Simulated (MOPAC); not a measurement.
# PM7- run of CH2NOSi (SMILES O=C=N[SiH2])

Aim: the vertical ionisation energy of CH2NOSi at PM7-, from 2 runs. 

The calculation is run with MOPAC 23.2.5.

28 further runs of the same task are left out: 28 set aside as unsound or not needed.

### 1 The system as given

CH2NOSi has 6 atoms, charge 0, and is taken as a doublet. As SMILES, `O=C=N[SiH2]`. The shape was relaxed beforehand at PM7-.

Bond lengths: O1–C2 1.174 Å, C2–N3 1.216 Å, N3–Si4 1.708 Å, Si4–H5 1.439 Å, Si4–H6 1.440 Å. Angles: O1–C2–N3 171.9°, C2–N3–Si4 149.2°, N3–Si4–H5 117.6°, N3–Si4–H6 119.4°, H5–Si4–H6 123.0°.

### 2 The harmonic vibrations at PM7-

The input, job.mop:

```
PM7- THERMO FORCE AUX(PRECISION=9) THREADS=1
CH2NOSi
O=C=N[SiH2]
O      0.990375 1    -1.936478 1     1.759756 1
C      0.623059 1    -1.198330 1     0.923599 1
N      0.357157 1    -0.510619 1    -0.043096 1
Si    -0.564063 1     0.746743 1    -0.740678 1
H     -0.313282 1     1.070207 1    -2.120080 1
H     -1.545715 1     1.432149 1     0.058649 1
```

On the command line:

```console
$ mopac job.mop
```

job.out:

```text
MOPAC v23.2.5
PM7- CALCULATION RESULTS
[...]
           Empirical Formula: C H2 N O Si  =     6 atoms
      MOLECULAR POINT GROUP   :   Cs
[...]
 DIPOLE           X         Y         Z       TOTAL
 POINT-CHG.     3.380    -1.412     0.000     3.663
 HYBRID        -1.373     0.378    -0.000     1.424
 SUM            2.007    -1.035     0.000     2.258
          GRADIENT NORM =   0.00845
[...]
          ZERO POINT ENERGY      17.509 KCAL/MOL
[...]
 FREQUENCY           105.72         N 3 -- Si4         +34.0% (339.6%)      0.0%
[...]
 FREQUENCY           125.35         Si4 -- H 5         +34.3% (120.4%)      0.0%
[...]
 FREQUENCY          1497.89         N 3 -- Si4         +38.8% ( 75.9%)     88.9%
[...]
 FREQUENCY          2353.37         Si4 -- H 6         +44.0% ( 70.3%)     98.9%
[...]
 FREQUENCY          2356.36         C 2 -- N 3         +43.0% ( 79.2%)     99.2%
[...]
 FREQUENCY          2367.84         Si4 -- H 5         +60.3% ( 78.4%)     99.2%
[...]
   TEMP. (K)   PARTITION FUNCTION   H.O.F.    ENTHALPY  HEAT CAPACITY ENTROPY
                                   KCAL/MOL   CAL/MOLE    CAL/K/MOL  CAL/K/MOL
 298.00  VIB.     0.8786D+01                  1598.5342    10.5509     9.6828
         ROT.     0.3446D+05                   888.2803     2.9808    23.7420
         INT.     0.3027D+06                  2486.8145    13.5317    33.4248
         TRA.     0.5921D+27                  1480.4672     4.9680    38.7415
         TOT.                      -36.097    3967.2817    18.4997    72.1663
 200.00  VIB.     0.3629D+01                   707.2038     7.4331     6.0972
         ROT.     0.1894D+05                   596.1613     2.9808    22.5533
[...]
           FORCE CONSTANT IN CARTESIAN COORDINATES (Millidynes/A)
    ATOM   CHEMICAL       X               Y               Z
   NUMBER   SYMBOL  FORCE CONSTANT  FORCE CONSTANT  FORCE CONSTANT
      1       O       15.546359        0.380535        0.354956
      2       C       28.067417        1.403314        1.067157
      3       N       18.785157        1.171227        0.178969
      4      Si        6.013619        5.363170        0.401886
      5       H        2.016003        1.451951        0.058356
      6       H        0.302800        3.154864        0.054748
[...]
 * JOB ENDED NORMALLY *
[...]
```

Run time: 0.2 s. Hardware: 1 thread of Intel Xeon 6975P-C (Granite Rapids), shared host.

### 3 The singlet cation: the energy at PM7-

The input, ch2nosi.mop:

```
PM7- CHARGE=1 DISP 1SCF THREADS=1 AUX(PRECISION=6)
energy of CH2NOSi

O      0.990375 +1    -1.936478 +1     1.759756 +1
C      0.623059 +1    -1.198330 +1     0.923599 +1
N      0.357157 +1    -0.510619 +1    -0.043096 +1
Si    -0.564063 +1     0.746743 +1    -0.740678 +1
H     -0.313282 +1     1.070207 +1    -2.120080 +1
H     -1.545715 +1     1.432149 +1     0.058649 +1
```

On the command line:

```console
$ mopac ch2nosi.mop
```

ch2nosi.out (excerpt; [...] marks lines left out):

```text
MOPAC v23.2.5
PM7- CALCULATION RESULTS
[...]
           Empirical Formula: C H2 N O Si  =     6 atoms
      MOLECULAR POINT GROUP   :   Cs
[...]
     SCF FIELD WAS ACHIEVED
[...]
                              SUM =        167.00717 KCAL/MOL = FINAL HEAT OF FORMATION
          TOTAL ENERGY            =       -724.30036 EV
          ELECTRONIC ENERGY       =      -1779.26060 EV
          CORE-CORE REPULSION     =       1054.96024 EV
          COSMO AREA              =        112.38 SQUARE ANGSTROMS
          COSMO VOLUME            =         98.38 CUBIC ANGSTROMS
          IONIZATION POTENTIAL    =         16.583644 EV
          HOMO LUMO ENERGIES (EV) =        -16.584 -8.164
          NO. OF FILLED LEVELS    =         10
          MOLECULAR WEIGHT        =         72.1184         POINT GROUP:  Cs
[...]
                             CARTESIAN COORDINATES
   1    O        0.990375000    -1.936478000     1.759756000
   2    C        0.623059000    -1.198330000     0.923599000
   3    N        0.357157000    -0.510619000    -0.043096000
   4   Si       -0.564063000     0.746743000    -0.740678000
   5    H       -0.313282000     1.070207000    -2.120080000
   6    H       -1.545715000     1.432149000     0.058649000
           Empirical Formula: C H2 N O Si  =     6 atoms
      MOLECULAR POINT GROUP   :   Cs
[...]
              NET ATOMIC CHARGES AND DIPOLE CONTRIBUTIONS
  ATOM NO.   TYPE          CHARGE      No. of ELECS.   s-Pop       p-Pop       d-Pop
    1          O          -0.087368        6.0874     1.88708     4.20029
    2          C           0.620453        3.3795     1.06986     2.30969
    3          N          -0.595673        5.5957     1.59940     3.99627
    4         Si           0.727281        3.2727     1.03217     2.10239     0.13815
    5          H           0.174000        0.8260     0.82600
    6          H           0.161306        0.8387     0.83869
 DIPOLE           X         Y         Z       TOTAL
 POINT-CHG.    -3.718     5.249    -3.226     7.196
 HYBRID         0.446    -0.690     0.530     0.978
 SUM           -3.271     4.558    -2.697     6.225
[...]
 * JOB ENDED NORMALLY *
[...]
```

It took 0.04 s on 1 thread of Intel Xeon 6975P-C (Granite Rapids), shared host.

### 4 Results

At PM7-:

```
                                          quantity           value
                    run 2, PM7-: heat of formation  -36.1 kcal/mol
           run 2, PM7-: lowest harmonic wavenumber        106 cm⁻¹
          run 2, PM7-: highest harmonic wavenumber       2368 cm⁻¹
                    run 2, PM7-: zero-point energy     73.3 kJ/mol
                      singlet cation: total energy    -26.61755 Eh
                       singlet cation: HOMO energy       -16.58 eV
                       singlet cation: LUMO energy        -8.16 eV
                     singlet cation: HOMO–LUMO gap         8.42 eV
                 singlet cation: heat of formation  167.0 kcal/mol
vertical ionisation energy (to the singlet cation)        8.807 eV
```

The vertical ionisation energy comes to 8.81 eV (850 kJ/mol). Only the singlet of the ionised species was computed; a triplet could lie lower. All 12 modes (run 2, PM7-) are real, so the shape is a minimum at this level.
